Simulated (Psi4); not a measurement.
# SnO (tin(ii) oxide): HF/def2-QZVPP (core potential, sweep point 6)

Aim: the vertical ionisation energy of SnO (tin(ii) oxide) at HF/def2-QZVPP (core potential, sweep point 6), from 2 runs. 

The results are computed with Psi4 1.11.

### Step 1. The molecule

The species is SnO (2 atoms), meant as a singlet with charge 0. SMILES: `[O]=[Sn]`. Geometry: relaxed at PBE0-D4/def2-TZVP.

Bond lengths: O1–Sn2 1.818 Å.

### Step 2. A single-point energy at HF/def2-QZVPP (core potential, sweep point 6)

Contents of osn.in:

```
memory 1600 MB

molecule molecule1 {
  0 1
  O      0.000000     0.000000    -0.007080
  Sn     0.000000     0.000000     1.810660
  units angstrom
  symmetry c1
}

set {
  basis    def2-QZVPP
  puream   true
  scf_type pk
}

e, wfn = energy("hf", return_wfn=True)
```

Launch:

```
$ psi4 -n 1 osn.in osn.out
```

osn.out:

```text
[...]
    !!!  WARNING: ECP capability is in beta. Please check occupations closely.  !!!
[...]
  Running in c1 symmetry.
[...]
  Nuclear repulsion =   51.236804536358335
[...]
  Multiplicity = 1
[...]
  Nalpha       = 15
  Nbeta        = 15
[...]
    Number of basis functions: 139
[...]
   @RHF iter   1:  -287.90384162058473   -1.59627e+00   6.14369e-03 DIIS/ADIIS
[...]
   @RHF iter  10:  -288.22480349820540   -1.15704e-07   2.73397e-07 DIIS
[...]
    Orbital Energies [Eh]
    ---------------------
    Doubly Occupied:
       1A    -20.496527     2A     -5.881685     3A     -4.072912
       4A     -4.072911     5A     -4.060398     6A     -1.358227
       7A     -1.342667     8A     -1.342667     9A     -1.330162
      10A     -1.330161    11A     -1.145075    12A     -0.555320
      13A     -0.404686    14A     -0.404665    15A     -0.383578
[...]
  @RHF Final Energy:  -288.22480349820540
   => Energetics <=
    Nuclear Repulsion Energy =             51.2368045363583349
    One-Electron Energy =                -582.5598669168999777
    Two-Electron Energy =                 243.0982588823362107
    Total Energy =                       -288.2248034982054037
[...]
 Multipole Moments:
 ------------------------------------------------------------------------------------
     Multipole            Electronic (a.u.)      Nuclear  (a.u.)        Total (a.u.)
 ------------------------------------------------------------------------------------
 L = 1.  Multiply by 2.5417464519 to convert [e a0] to [Debye]
 Dipole X            :         -0.0000009            0.0000000           -0.0000009
 Dipole Y            :         -0.0000002            0.0000000           -0.0000002
 Dipole Z            :         17.4228442          -15.3512859            2.0715583
 Magnitude           :                                                    2.0715583
[...]
```

Wall time 17 s (1 thread of Intel Xeon at 2.70GHz, shared host); peak memory 0.97 GiB.

### Step 3. The doublet cation

Contents of job.inp:

```
memory 1600 MB

molecule mol {
  1 2
  O      0.000000     0.000000    -0.007080
  Sn     0.000000     0.000000     1.810660
  units angstrom
  symmetry c1
}

set basis def2-QZVPP
set reference uhf
set puream true
set scf_type pk
set maxiter 100

energy('hf')
```

Launch:

```
$ psi4 -i job.inp -o job.out -n 1
```

job.out:

```text
[...]
    !!!  WARNING: ECP capability is in beta. Please check occupations closely.  !!!
[...]
  Running in c1 symmetry.
[...]
  Nuclear repulsion =   51.236804536358335
[...]
  Multiplicity = 2
[...]
  Nalpha       = 15
  Nbeta        = 14
[...]
    Number of basis functions: 139
[...]
   @UHF iter   1:  -287.54223726276280   -1.23467e+00   5.79481e-03 ADIIS/DIIS
[...]
   @UHF iter  14:  -287.92830818841202   -3.19323e-07   8.90777e-07 DIIS
[...]
   @S^2 Observed:                7.907948868E-01
[...]
    Orbital Energies [Eh]
    ---------------------
    Alpha Occupied:
       1A    -20.836409     2A     -6.177877     3A     -4.364525
       4A     -4.364525     5A     -4.364314     6A     -1.683793
       7A     -1.630958     8A     -1.630958     9A     -1.628488
      10A     -1.628488    11A     -1.515194    12A     -0.932555
      13A     -0.769782    14A     -0.769782    15A     -0.707063
    Alpha Virtual:
      16A     -0.220822    17A     -0.220822    18A     -0.119073
      19A     -0.059609    20A     -0.033205    21A     -0.033205
      22A      0.008425    23A      0.008425    24A      0.015452
      25A      0.048943    26A      0.048943    27A      0.090297
[...]
  @UHF Final Energy:  -287.92830818841202
   => Energetics <=
    Nuclear Repulsion Energy =             51.2368045363583349
    One-Electron Energy =                -573.5488072117873344
    Two-Electron Energy =                 234.3836944870169532
    Total Energy =                       -287.9283081884120179
  UHF NO Occupations:
  HONO-2 :   13  A 1.9961924
  HONO-1 :   14  A 1.9885674
[...]
 Multipole Moments:
 ------------------------------------------------------------------------------------
     Multipole            Electronic (a.u.)      Nuclear  (a.u.)        Total (a.u.)
 ------------------------------------------------------------------------------------
 L = 1.  Multiply by 2.5417464519 to convert [e a0] to [Debye]
 Dipole X            :          0.0002064            0.0000000            0.0002064
 Dipole Y            :          0.0000424            0.0000000            0.0000424
 Dipole Z            :         16.6094636          -15.3512859            1.2581777
 Magnitude           :                                                    1.2581777
[...]
```

Run time: 17 s. Hardware: 1 thread of Intel Xeon at 2.70GHz, shared host; peak memory 0.96 GiB.

### Step 4. Summary of results

At HF/def2-QZVPP (core potential, sweep point 6):

| quantity | value |
| --- | --- |
| singlet SnO: total energy | -288.22480 Eh |
| singlet SnO: dipole moment | 5.27 D |
| singlet SnO: HOMO energy | -10.44 eV |
| singlet SnO: LUMO energy | 0.14 eV |
| singlet SnO: HOMO–LUMO gap | 10.58 eV |
| doublet cation: total energy | -287.92831 Eh |
| doublet cation: HOMO energy (highest over α and β) | -19.24 eV |
| doublet cation: LUMO energy (lowest over α and β) | -6.27 eV |
| doublet cation: ⟨S²⟩ | 0.791 |
| vertical ionisation energy (to the doublet cation) | 8.068 eV |

**Reading.** Removing an electron at fixed nuclei costs 8.07 eV (186 kcal/mol). −ε(HOMO) before ionisation, 10.44 eV, is 2.37 eV above this ionisation energy.
